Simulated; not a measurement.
# BaF2: the cost of one run

Method: DFT PBE, scalar-relativistic, plane waves, PAW.

2 further runs of the same task are left out: 2 set aside as unsound or not needed.

## 1. The system as given

The structure is orthorhombic, space group Pnnm (No. 58). The conventional cell has a = 6.428 Å, b = 6.483 Å, c = 4.195 Å, α = 90.00°, β = 90.00°, γ = 90.00°. Ca (site symmetry 2/m) has 6 Cl at 2.76 to 2.77 Å as nearest neighbours. Cl (site symmetry m) is surrounded by 3 Ca at 2.76 to 2.77 Å.

Structure file:

```cif
data_structure
_symmetry_space_group_name_H-M 'P 1'
_symmetry_Int_Tables_number 1
_cell_length_a 6.4277
_cell_length_b 6.4827
_cell_length_c 4.1949
_cell_angle_alpha 90.000
_cell_angle_beta 90.000
_cell_angle_gamma 90.000
_cell_volume 174.80
loop_
_atom_site_label
_atom_site_type_symbol
_atom_site_fract_x
_atom_site_fract_y
_atom_site_fract_z
_atom_site_occupancy
Ca1 Ca 0.00000 0.00000 0.00000 1
Ca2 Ca 0.50000 0.50000 0.50000 1
Cl1 Cl 0.29766 0.30966 0.00000 1
Cl2 Cl 0.70234 0.69034 0.00000 1
Cl3 Cl 0.79766 0.19034 0.50000 1
Cl4 Cl 0.20234 0.80966 0.50000 1
```

This cell was relaxed beforehand with the same method: volume 29.13 Å³/atom, gap on the mesh 5.33 eV.

## 2. Swap Ca → Ba, Cl → F

BaF2 starts from the relaxed positions of CaCl2, with all lengths scaled by 0.909, a guess from tabulated radii.

## 3. Probe: one point at the start (BaF2)

The input, input.yaml:

```yaml
crystal:
  lattice:
    - [5.8445719903, 0.0, 0.0]
    - [0.0, 5.8945474178, 0.0]
    - [0.0, 0.0, 3.8143695078]
  atoms:
    - { symbol: Ba, position: [0.0, 0.0, 0.0] }
    - { symbol: Ba, position: [0.5, 0.5, 0.5] }
    - { symbol: F, position: [0.297664378, 0.309664765, 0.0] }
    - { symbol: F, position: [0.702335622, 0.690335235, 0.0] }
    - { symbol: F, position: [0.797664378, 0.190335235, 0.5] }
    - { symbol: F, position: [0.202335622, 0.809664765, 0.5] }
basis:
  ecutwfc: 420
kpoints:
  mp_grid: { grid: [4, 4, 6] }
hamiltonian:
  xc: pbe
scf:
  occupations: { method: gaussian, width: 0.1 }
output:
  forces: true
  stress: true
  eigenvalues: true
```

The run is started by

```console
dft run input.yaml --threads 1 --pin off --max-ram 2560MiB --backend cpu --events-out ev --progress --plain --runs-dir out
```

Q: Estimate wall time and peak memory on 1 thread of Arm Neoverse V2, shared host.

About 7.6 s, with a peak of 0.47 GiB.
